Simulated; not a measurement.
Cl2FOV, SMILES [O]=[V]([F])([Cl])[Cl], a ladder of methods at one geometry

Computed with the program's Python interface.

Notebook, run cell by cell (the value of a cell's last expression is shown):

```python
from pathlib import Path

import dft as az
import numpy as np
```

```python
GEOMETRY = """
O    -0.48260   -0.00390    1.77920
V     0.01750   -0.05360    0.10130
F     1.50850   -1.22440   -0.01950
Cl   -1.62710   -0.86760   -1.24950
Cl    0.63360    2.07580   -0.65290
"""
```

```python
cl2fov = az.Crystal.molecule()
for line in GEOMETRY.strip().splitlines():
    symbol, *xyz = line.split()
    cl2fov = cl2fov.atom(symbol, [float(v) for v in xyz])
```

```python
model = cl2fov.calculation().basis(gaussian="def2-SVP")
```

```python
print("functional    E (Ha)        dipole (D)   HOMO (eV)  LUMO (eV)")
for name in ["blyp", "pbe", "lda", "hf", "revpbe"]:
    rep = model.functional(name).forces().orbitals().run(threads=1, runs_dir="runs").report
    lines = Path(rep["orbitals_path"]).read_text().splitlines()
    field_of = lambda key: [line.split("=")[1].strip() for line in lines if line.startswith(key)]
    orbitals = [(27.211386 * float(e), s, float(n)) for e, s, n in zip(field_of("Ene="), field_of("Spin="), field_of("Occup="))]
    homo = max(e for e, _, n in orbitals if n > 0.5)
    lumo = min(e for e, _, n in orbitals if n < 0.5)
    dipole = 4.803205 * np.linalg.norm(rep["charge_distribution"]["dipole_moment_e_ang"])
    print(f"{name:10s} {rep['free_energy_ev'] / 27.211386246:14.6f} {dipole:9.3f} {homo:11.3f} {lumo:10.3f}")
```

    functional    E (Ha)        dipole (D)   HOMO (eV)  LUMO (eV)
    blyp         -2039.133815     1.086      -7.996     -5.914
    pbe          -2038.343454     0.987      -8.240     -6.126
    lda          -2032.829707     1.159      -8.369     -6.280
    hf           -2035.538243     1.388     -13.205     -2.550
    revpbe       -2038.785397     0.924      -8.210     -6.088

Caveats:
- Total energies depend on the basis set; only differences at equal settings carry meaning.
- The geometry is a force-field or estimated start, not a minimum of this method, and the basis set is short of its limit. A lower total doesn't mark the better method: functionals have no common bound, and MP2 and coupled cluster aren't variational.
- Levels such as HOMO and LUMO are orbital energies: with these approximate functionals they aren't the ionisation energy and electron affinity, and their gap isn't the fundamental gap.
- Wall time of the script: 24 s on 1 thread of Arm Neoverse V2 (shared host), peak memory 0.32 GiB.
